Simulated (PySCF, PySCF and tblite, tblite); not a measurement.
# C₇H₉NO: conformers and averaged spectra

Aim: find the conformers of C₇H₉NO (`C=NC[C@H]1C=CC(=O)C1`), weigh them, and average their properties.

Programs: PySCF 2.14.0 with density-fitted response routines of our own, and tblite 0.8.0. All values are computed, except where a source is named. Atoms count from 0 throughout.

## (1) The starting structure

18 atoms, charge 0, multiplicity 1; geometry from: MMFF94s geometry.

Bonds of the start (Å): C0–H10 1.09, C0–H9 1.10, C0–N1 1.29, C2–C3 1.54, C2–H11 1.10, C2–H12 1.10, C3–C4 1.49, C3–C8 1.54, C3–H13 1.10, C4–C5 1.34, C4–H14 1.09, C5–C6 1.46, C5–H15 1.07, C6–C8 1.51, C6–O7 1.21, C8–H16 1.09, C8–H17 1.10, N1–C2 1.45.

## (2) GFN2-xTB relaxation, conformer 1

What the job is given:

```
{"job": {"xc": "GFN2-xTB", "basis": "xTB", "kind": "relax"}, "charge": 0, "multiplicity": 1}
C      3.168400    -0.556100    -0.404500
N      2.048800    -0.486400     0.238500
C      1.085700     0.421800    -0.349600
C     -0.240700     0.333400     0.422000
C     -1.259200     1.317100    -0.055300
C     -2.389200     0.778700    -0.536600
C     -2.229600    -0.669800    -0.391200
O     -3.081200    -1.459500    -0.745600
C     -0.920100    -1.040300     0.257900
H      3.356900     0.022600    -1.318300
H      3.966100    -1.211900    -0.048600
H      0.907300     0.175500    -1.408500
H      1.452700     1.454800    -0.289800
H     -0.039900     0.503500     1.492800
H     -1.085700     2.395700    -0.026100
H     -3.260100     1.258900    -0.927400
H     -0.369400    -1.717700    -0.388700
H     -1.119500    -1.514100     1.225200
```

Command:

```console
> OMP_NUM_THREADS=1 python ens_run.py task.json out
```

One launch serves the whole session.

What it wrote:

```text
step      E/eV     max force
  0    -721.00668    2.892
  1    -721.09102    2.743
  2    -721.16391    0.585
  3    -721.18670    0.366
  4    -721.20608    0.379
  5    -721.21122    0.251
  6    -721.21451    0.192
  7    -721.21805    0.174
  8    -721.22102    0.214
  9    -721.22586    0.188
 10    -721.22906    0.144
 11    -721.23063    0.086
 12    -721.23209    0.087
 13    -721.23368    0.114
 14    -721.23508    0.090
 15    -721.23597    0.065
 16    -721.23642    0.036
 17    -721.23642    0.036
 18    -721.23657    0.035
 19    -721.23692    0.047
 20    -721.23706    0.032
 21    -721.23739    0.063
 22    -721.23762    0.066
 23    -721.23783    0.058
 24    -721.23807    0.048
 25    -721.23835    0.062
 26    -721.23864    0.050
 27    -721.23892    0.055
 28    -721.23927    0.056
 29    -721.23966    0.057
 30    -721.24002    0.053
 31    -721.24037    0.046
 32    -721.24077    0.050
 33    -721.24127    0.058
 34    -721.24191    0.072
 35    -721.24268    0.068
 36    -721.24353    0.071
 37    -721.24431    0.076
 38    -721.24510    0.073
 39    -721.24615    0.085
 40    -721.24755    0.108
 41    -721.24928    0.139
 42    -721.25111    0.112
 43    -721.25102    0.388
 44    -721.25414    0.117
 45    -721.25567    0.084
 46    -721.26009    0.431
 47    -721.26304    0.164
 48    -721.26571    0.173
 49    -721.26643    0.606
 50    -721.27269    0.170
 51    -721.27559    0.141
 52    -721.27747    0.675
 53    -721.28389    0.122
 54    -721.28597    0.132
 55    -721.28925    0.276
 56    -721.29058    0.175
 57    -721.29299    0.076
 58    -721.29425    0.073
 59    -721.29581    0.094
 60    -721.29704    0.107
 61    -721.29854    0.081
 62    -721.29970    0.078
 63    -721.30050    0.108
 64    -721.30129    0.057
 65    -721.30210    0.058
 66    -721.30272    0.059
 67    -721.30327    0.060
 68    -721.30377    0.053
 69    -721.30425    0.052
 70    -721.30476    0.051
 71    -721.30533    0.054
 72    -721.30581    0.040
 73    -721.30606    0.030
 74    -721.30618    0.023
 75    -721.30625    0.019
 76    -721.30631    0.016
 77    -721.30636    0.016
 78    -721.30639    0.015
 79    -721.30642    0.016
 80    -721.30645    0.013
 81    -721.30649    0.014
 82    -721.30653    0.017
 83    -721.30658    0.020
 84    -721.30664    0.022
 85    -721.30672    0.022
 86    -721.30682    0.024
 87    -721.30692    0.026
 88    -721.30703    0.033
 89    -721.30716    0.030
 90    -721.30728    0.023
 91    -721.30734    0.025
 92    -721.30738    0.020
 93    -721.30743    0.028
 94    -721.30748    0.014
 95    -721.30753    0.016
 96    -721.30758    0.017
 97    -721.30764    0.022
 98    -721.30770    0.019
 99    -721.30776    0.019
100    -721.30782    0.022
101    -721.30789    0.023
102    -721.30795    0.022
103    -721.30800    0.018
104    -721.30804    0.013
105    -721.30807    0.016
106    -721.30810    0.016
107    -721.30814    0.014
108    -721.30817    0.017
109    -721.30820    0.018
110    -721.30824    0.016
111    -721.30828    0.012
112    -721.30832    0.016
113    -721.30836    0.019
114    -721.30841    0.022
115    -721.30849    0.024
116    -721.30856    0.015
117    -721.30860    0.011
118    -721.30862    0.008
119    -721.30863    0.007
120    -721.30864    0.005
121    -721.30865    0.005
122    -721.30865    0.005
123    -721.30865    0.004
```

The energy fell by 0.302 eV, and the atoms moved 0.40 Å (root mean square).

**GFN2-xTB relaxation, conformer 2**

What the job is given:

```
{"job": {"xc": "GFN2-xTB", "basis": "xTB", "kind": "relax"}, "charge": 0, "multiplicity": 1}
C      3.179300    -0.614600    -0.357800
N      1.996400    -0.369000    -0.843900
C      1.115200     0.282400     0.131100
C     -0.294100     0.421300    -0.502300
C     -0.973600    -0.921700    -0.657500
C     -2.121800    -1.063300     0.003800
C     -2.327900     0.209600     0.706600
O     -3.278300     0.409100     1.448700
C     -1.242500     1.200200     0.411100
H      3.473200    -0.349000     0.674400
H      3.925800    -1.106500    -0.987900
H      1.488500     1.284300     0.358200
H      1.051700    -0.284600     1.074000
H     -0.210500     0.906700    -1.473200
H     -0.546400    -1.686200    -1.287200
H     -2.784800    -1.904400     0.068000
H     -0.778300     1.540400     1.343800
H     -1.680700     2.051500    -0.121500
```

What it wrote:

```text
step      E/eV     max force
  0    -720.95096    3.615
  1    -721.06384    3.139
  2    -721.16393    0.749
  3    -721.18930    0.430
  4    -721.20770    0.512
  5    -721.21479    0.320
  6    -721.21867    0.167
  7    -721.22120    0.150
  8    -721.22326    0.175
  9    -721.22688    0.185
 10    -721.22999    0.150
 11    -721.23116    0.077
 12    -721.23202    0.087
 13    -721.23331    0.116
 14    -721.23488    0.147
 15    -721.23608    0.104
 16    -721.23672    0.069
 17    -721.23717    0.058
 18    -721.23771    0.078
 19    -721.23844    0.083
 20    -721.23927    0.068
 21    -721.24003    0.064
 22    -721.24073    0.062
 23    -721.24144    0.072
 24    -721.24222    0.071
 25    -721.24307    0.085
 26    -721.24399    0.089
 27    -721.24495    0.095
 28    -721.24579    0.089
 29    -721.24641    0.050
 30    -721.24683    0.048
 31    -721.24716    0.047
 32    -721.24748    0.057
 33    -721.24782    0.057
 34    -721.24817    0.045
 35    -721.24855    0.050
 36    -721.24891    0.053
 37    -721.24922    0.046
 38    -721.24952    0.043
 39    -721.24987    0.053
 40    -721.25029    0.061
 41    -721.25078    0.060
 42    -721.25136    0.071
 43    -721.25221    0.084
 44    -721.25361    0.122
 45    -721.25589    0.213
 46    -721.25944    0.266
 47    -721.26466    0.300
 48    -721.27069    0.209
 49    -721.26065    1.253
 50    -721.27763    0.207
 51    -721.28128    0.146
 52    -721.28325    0.788
 53    -721.28890    0.096
 54    -721.29093    0.098
 55    -721.29290    0.393
 56    -721.29523    0.112
 57    -721.29672    0.091
 58    -721.29911    0.074
 59    -721.29986    0.065
 60    -721.30082    0.056
 61    -721.30140    0.055
 62    -721.30169    0.056
 63    -721.30190    0.075
 64    -721.30223    0.046
 65    -721.30278    0.045
 66    -721.30316    0.038
 67    -721.30316    0.038
 68    -721.30329    0.030
 69    -721.30350    0.039
 70    -721.30354    0.042
 71    -721.30360    0.028
 72    -721.30372    0.025
 73    -721.30377    0.028
 74    -721.30388    0.032
 75    -721.30396    0.031
 76    -721.30401    0.017
 77    -721.30404    0.015
 78    -721.30407    0.015
 79    -721.30409    0.012
 80    -721.30412    0.014
 81    -721.30415    0.016
 82    -721.30418    0.019
 83    -721.30422    0.016
 84    -721.30427    0.016
 85    -721.30432    0.019
 86    -721.30437    0.018
 87    -721.30443    0.019
 88    -721.30450    0.022
 89    -721.30462    0.030
 90    -721.30480    0.036
 91    -721.30501    0.036
 92    -721.30522    0.040
 93    -721.30542    0.038
 94    -721.30563    0.035
 95    -721.30584    0.041
 96    -721.30602    0.033
 97    -721.30616    0.027
 98    -721.30628    0.023
 99    -721.30637    0.021
100    -721.30644    0.017
101    -721.30648    0.014
102    -721.30651    0.013
103    -721.30654    0.015
104    -721.30657    0.014
105    -721.30660    0.011
106    -721.30662    0.011
107    -721.30665    0.014
108    -721.30668    0.021
109    -721.30671    0.012
110    -721.30674    0.011
111    -721.30676    0.013
112    -721.30679    0.016
113    -721.30681    0.013
114    -721.30683    0.007
115    -721.30684    0.007
116    -721.30684    0.006
117    -721.30685    0.005
118    -721.30685    0.005
119    -721.30686    0.005
120    -721.30686    0.006
121    -721.30687    0.005
122    -721.30687    0.006
123    -721.30688    0.006
124    -721.30689    0.009
125    -721.30690    0.009
126    -721.30690    0.008
127    -721.30691    0.007
128    -721.30691    0.007
129    -721.30692    0.009
130    -721.30693    0.007
131    -721.30694    0.007
132    -721.30694    0.009
133    -721.30696    0.013
134    -721.30699    0.014
135    -721.30702    0.026
136    -721.30704    0.012
137    -721.30707    0.011
138    -721.30708    0.013
139    -721.30710    0.008
140    -721.30710    0.005
141    -721.30711    0.005
142    -721.30711    0.005
143    -721.30711    0.006
144    -721.30711    0.005
145    -721.30712    0.003
```

Relaxing gained 0.356 eV and moved the atoms by 0.39 Å on average (rms).

## (3) GFN2-xTB relaxation, conformer 3

What the job is given:

```
{"job": {"xc": "GFN2-xTB", "basis": "xTB", "kind": "relax"}, "charge": 0, "multiplicity": 1}
C      2.775900     0.364500    -0.723200
N      1.508100     0.383700    -0.453500
C      1.081600    -0.798700     0.324900
C     -0.430300    -0.691500     0.627600
C     -0.793600     0.525100     1.440300
C     -1.675600     1.337700     0.836600
C     -2.006200     0.708200    -0.445500
O     -2.795400     1.199100    -1.226700
C     -1.296500    -0.610300    -0.621800
H      3.448500    -0.444100    -0.415200
H      3.206000     1.197300    -1.295500
H      1.631400    -0.866500     1.263300
H      1.254100    -1.708800    -0.244800
H     -0.710400    -1.591400     1.205900
H     -0.355400     0.745100     2.401300
H     -2.080900     2.274400     1.190300
H     -0.726600    -0.599400    -1.550300
H     -2.043300    -1.418300    -0.646200
```

What it wrote:

```text
step      E/eV     max force
  0    -720.94492    3.249
  1    -721.05300    2.736
  2    -721.13223    0.587
  3    -721.15581    0.396
  4    -721.17482    0.424
  5    -721.18121    0.265
  6    -721.18513    0.202
  7    -721.18833    0.175
  8    -721.19101    0.191
  9    -721.19571    0.209
 10    -721.19862    0.154
 11    -721.20025    0.107
 12    -721.20222    0.109
 13    -721.20501    0.192
 14    -721.20845    0.225
 15    -721.21147    0.157
 16    -721.21357    0.114
 17    -721.21498    0.086
 18    -721.21614    0.088
 19    -721.21742    0.078
 20    -721.21874    0.081
 21    -721.21988    0.080
 22    -721.22077    0.074
 23    -721.22158    0.067
 24    -721.22242    0.070
 25    -721.22331    0.079
 26    -721.22425    0.073
 27    -721.22519    0.063
 28    -721.22610    0.068
 29    -721.22690    0.067
 30    -721.22750    0.064
 31    -721.22791    0.051
 32    -721.22822    0.043
 33    -721.22854    0.041
 34    -721.22889    0.057
 35    -721.22921    0.060
 36    -721.22946    0.042
 37    -721.22968    0.037
 38    -721.22968    0.037
 39    -721.22979    0.030
 40    -721.23007    0.056
 41    -721.23019    0.035
 42    -721.23042    0.073
 43    -721.23073    0.084
 44    -721.23098    0.055
 45    -721.23133    0.049
 46    -721.23179    0.111
 47    -721.23244    0.113
 48    -721.23326    0.090
 49    -721.23420    0.088
 50    -721.23551    0.118
 51    -721.23727    0.181
 52    -721.23947    0.146
 53    -721.24168    0.128
 54    -721.24359    0.179
 55    -721.24442    0.400
 56    -721.24790    0.252
 57    -721.25055    0.148
 58    -721.25326    0.206
 59    -721.25548    0.186
 60    -721.25777    0.140
 61    -721.26090    0.099
 62    -721.26406    0.133
 63    -721.26710    0.147
 64    -721.26846    0.182
 65    -721.27033    0.090
 66    -721.27141    0.061
 67    -721.27330    0.070
 68    -721.27451    0.071
 69    -721.27587    0.088
 70    -721.27693    0.090
 71    -721.27809    0.098
 72    -721.27955    0.114
 73    -721.28151    0.125
 74    -721.28356    0.114
 75    -721.28488    0.213
 76    -721.28654    0.080
 77    -721.28782    0.093
 78    -721.28935    0.091
 79    -721.29058    0.090
 80    -721.29174    0.087
 81    -721.29264    0.097
 82    -721.29348    0.071
 83    -721.29418    0.049
 84    -721.29473    0.096
 85    -721.29519    0.056
 86    -721.29567    0.065
 87    -721.29645    0.065
 88    -721.29705    0.053
 89    -721.29761    0.047
 90    -721.29798    0.051
 91    -721.29832    0.055
 92    -721.29864    0.046
 93    -721.29890    0.045
 94    -721.29909    0.039
 95    -721.29928    0.040
 96    -721.29950    0.038
 97    -721.29973    0.041
 98    -721.29997    0.051
 99    -721.30027    0.055
100    -721.30064    0.050
101    -721.30103    0.048
102    -721.30132    0.049
103    -721.30154    0.038
104    -721.30175    0.038
105    -721.30203    0.040
106    -721.30237    0.045
107    -721.30273    0.043
108    -721.30307    0.048
109    -721.30344    0.066
110    -721.30393    0.065
111    -721.30466    0.088
112    -721.30545    0.084
113    -721.30612    0.088
114    -721.30655    0.052
115    -721.30683    0.056
116    -721.30699    0.035
117    -721.30712    0.026
118    -721.30722    0.046
119    -721.30734    0.047
120    -721.30741    0.036
121    -721.30745    0.023
122    -721.30750    0.019
123    -721.30755    0.017
124    -721.30761    0.019
125    -721.30765    0.017
126    -721.30769    0.017
127    -721.30772    0.018
128    -721.30777    0.016
129    -721.30781    0.013
130    -721.30784    0.013
131    -721.30785    0.013
132    -721.30786    0.010
133    -721.30787    0.008
134    -721.30788    0.005
135    -721.30788    0.007
136    -721.30789    0.007
137    -721.30790    0.005
138    -721.30790    0.005
139    -721.30790    0.005
140    -721.30791    0.006
141    -721.30792    0.006
142    -721.30792    0.006
143    -721.30793    0.007
144    -721.30794    0.008
145    -721.30795    0.008
146    -721.30795    0.007
147    -721.30796    0.007
148    -721.30797    0.007
149    -721.30798    0.009
150    -721.30799    0.010
151    -721.30800    0.008
152    -721.30801    0.009
153    -721.30803    0.013
154    -721.30804    0.016
155    -721.30806    0.015
156    -721.30809    0.012
157    -721.30812    0.009
158    -721.30814    0.008
159    -721.30815    0.007
160    -721.30816    0.006
161    -721.30816    0.005
162    -721.30817    0.007
163    -721.30818    0.005
164    -721.30818    0.003
```

Relaxing gained 0.363 eV and moved the atoms by 0.42 Å on average (rms).

## (4) Shieldings, conformer 1: PBE0/pcSseg-1

What the job is given:

```
{"job": {"xc": "PBE0", "basis": "pcSseg-1", "kind": "nmr", "pop": true}, "charge": 0, "multiplicity": 1}
C      2.861571    -0.800105    -0.382953
N      2.177497    -0.015426     0.308794
C      1.123562     0.747642    -0.285808
C     -0.197036     0.437064     0.440019
C     -1.299136     1.337085    -0.023862
C     -2.345696     0.673101    -0.509132
C     -2.114882    -0.777842    -0.443989
O     -2.866183    -1.654988    -0.791195
C     -0.729058    -0.971239     0.152773
H      2.728560    -0.953796    -1.461099
H      3.645484    -1.363588     0.100565
H      1.012384     0.561785    -1.367540
H      1.367083     1.803704    -0.131568
H     -0.013924     0.581686     1.509342
H     -1.202834     2.408202     0.042936
H     -3.255209     1.091168    -0.901850
H     -0.103029    -1.511412    -0.558380
H     -0.797913    -1.586723     1.049188
```

What it wrote:

```text
coarse grid: 15336 points
cycle   1  E = -401.3775823793  dE =  1.499e+00  |g| = 7.981e-01  |ddm| = 3.895e+00
cycle   2  E = -400.9908973250  dE =  3.867e-01  |g| = 1.608e+00  |ddm| = 2.928e+00
cycle   3  E = -401.5038430797  dE = -5.129e-01  |g| = 1.850e-01  |ddm| = 2.255e+00
cycle   4  E = -401.5111345356  dE = -7.291e-03  |g| = 7.588e-02  |ddm| = 2.283e-01
cycle   5  E = -401.5121962661  dE = -1.062e-03  |g| = 3.609e-02  |ddm| = 8.152e-02
cycle   6  E = -401.5124753802  dE = -2.791e-04  |g| = 7.180e-03  |ddm| = 2.943e-02
cycle   7  E = -401.5124862703  dE = -1.089e-05  |g| = 1.873e-03  |ddm| = 7.555e-03
cycle   8  E = -401.5124870322  dE = -7.619e-07  |g| = 5.363e-04  |ddm| = 2.427e-03
final grid: 149008 points
cycle   9  E = -401.5770580115  dE = -3.396e-05  |g| = 1.266e-02  |ddm| = 3.553e-02
cycle  10  E = -401.5769717527  dE =  8.626e-05  |g| = 2.458e-02  |ddm| = 3.187e-02
cycle  11  E = -401.5770906212  dE = -1.189e-04  |g| = 2.516e-03  |ddm| = 2.357e-02
cycle  12  E = -401.5770919930  dE = -1.372e-06  |g| = 2.486e-04  |ddm| = 2.459e-03
cycle  13  E = -401.5770920013  dE = -8.303e-09  |g| = 1.577e-04  |ddm| = 3.471e-04
cycle  14  E = -401.5770920072  dE = -5.822e-09  |g| = 4.316e-05  |ddm| = 1.623e-04
cycle  15  E = -401.5770920076  dE = -4.493e-10  |g| = 1.306e-05  |ddm| = 5.138e-05
converged SCF energy = -401.5770920076

GIAO shielding tensors (ppm)
atom      isotropic    diamagn.    paramagn.     s11        s22        s33       span
  0 C       30.327     254.316    -223.990    -68.451     43.624    115.807    184.258
  1 N     -144.326     327.604    -471.930   -522.776   -167.369    257.167    779.942
  2 C      113.734     248.358    -134.624     92.859    106.793    141.551     48.692
  3 C      140.011     247.183    -107.172    126.818    138.633    154.582     27.764
  4 C       12.744     255.914    -243.171   -116.449      8.490    146.190    262.639
  5 C       43.602     255.665    -212.063    -56.979     50.487    137.298    194.277
  6 C      -23.497     249.514    -273.011   -102.150    -30.257     61.916    164.066
  7 O     -298.201     395.530    -693.731   -879.533   -370.239    355.169   1234.703
  8 C      145.308     250.422    -105.114    131.404    141.384    163.137     31.734
  9 H       23.968      30.720      -6.752     20.476     24.464     26.964      6.487
 10 H       24.422      28.453      -4.031     22.902     23.937     26.426      3.524
 11 H       29.192      32.750      -3.558     26.688     28.552     32.337      5.649
 12 H       27.216      30.727      -3.511     24.305     26.234     31.110      6.805
 13 H       28.138      31.640      -3.502     24.689     26.391     33.334      8.644
 14 H       23.821      31.290      -7.469     19.909     24.491     27.063      7.154
 15 H       25.410      30.581      -5.171     23.627     24.947     27.657      4.030
 16 H       30.212      32.477      -2.264     25.483     31.090     34.063      8.581
 17 H       29.475      30.718      -1.243     25.407     28.011     35.008      9.601
```

Run time: 34 s. Hardware: 1 thread of AMD EPYC 7B13, shared host; peak memory 0.92 GiB.

Key values: HOMO -7.14 eV, LUMO -1.44 eV; dipole 3.35 D.

Orbitals, density, ELF and potential are computed afterwards from the orbital file.

Frontier orbitals at PBE0/pcSseg-1, with the share of their density that lies nearest to each atom:

```
orbital  energy (eV)                                  lies on
   HOMO        -7.14  O7 64 %; C5, C8 about 10 % each; C6 7 %
   LUMO        -1.44                C4 28 %; C6 20 %; O7 18 %
```

ELF in a plane through or near 9 of the atoms.

Values, 10 rows by 14 columns:
```
0.00 0.00 0.00 0.00 0.00 0.00 0.00 0.00 0.00 0.00 0.00 0.00 0.00 0.00
0.00 0.00 0.00 0.00 0.00 0.00 0.00 0.00 0.01 0.01 0.00 0.00 0.00 0.00
0.00 0.00 0.00 0.00 0.00 0.96 0.98 0.01 0.98 0.93 0.01 0.00 0.00 0.00
0.00 0.00 0.00 0.10 0.05 0.88 0.97 0.04 0.87 0.60 0.04 0.04 0.00 0.00
0.00 0.00 0.06 0.60 0.71 0.74 0.29 0.52 0.58 0.76 0.85 0.89 0.01 0.00
0.00 0.01 0.75 0.67 0.15 0.25 0.08 0.50 0.13 0.89 0.52 0.22 0.00 0.00
0.00 0.01 0.87 0.75 0.46 0.05 0.93 0.94 0.87 0.44 0.40 0.04 0.00 0.00
0.00 0.00 0.00 0.02 0.03 0.00 0.84 0.66 0.04 0.84 0.84 0.27 0.00 0.00
0.00 0.00 0.00 0.00 0.00 0.00 0.00 0.00 0.02 0.60 0.34 0.01 0.00 0.00
0.00 0.00 0.00 0.00 0.00 0.00 0.00 0.00 0.00 0.00 0.00 0.00 0.00 0.00
```
The map spans 12.8 Å across and 9.6 Å up, centred on the molecule. Atoms in the plane (x, y in Å): C0 (-3.0, -0.3), C2 (-1.0, 0.9), C4 (1.5, 1.1), C5 (2.4, 0.3), C6 (2.0, -1.1), O7 (2.6, -2.1), H12 (-1.1, 2.0), H14 (1.6, 2.2), H16 (-0.1, -1.5).

On the surface of density 0.002 e/bohr³ the electrostatic potential runs from -1.83 V near O7 to 1.21 V near H14.

[end of part 1 of 4]
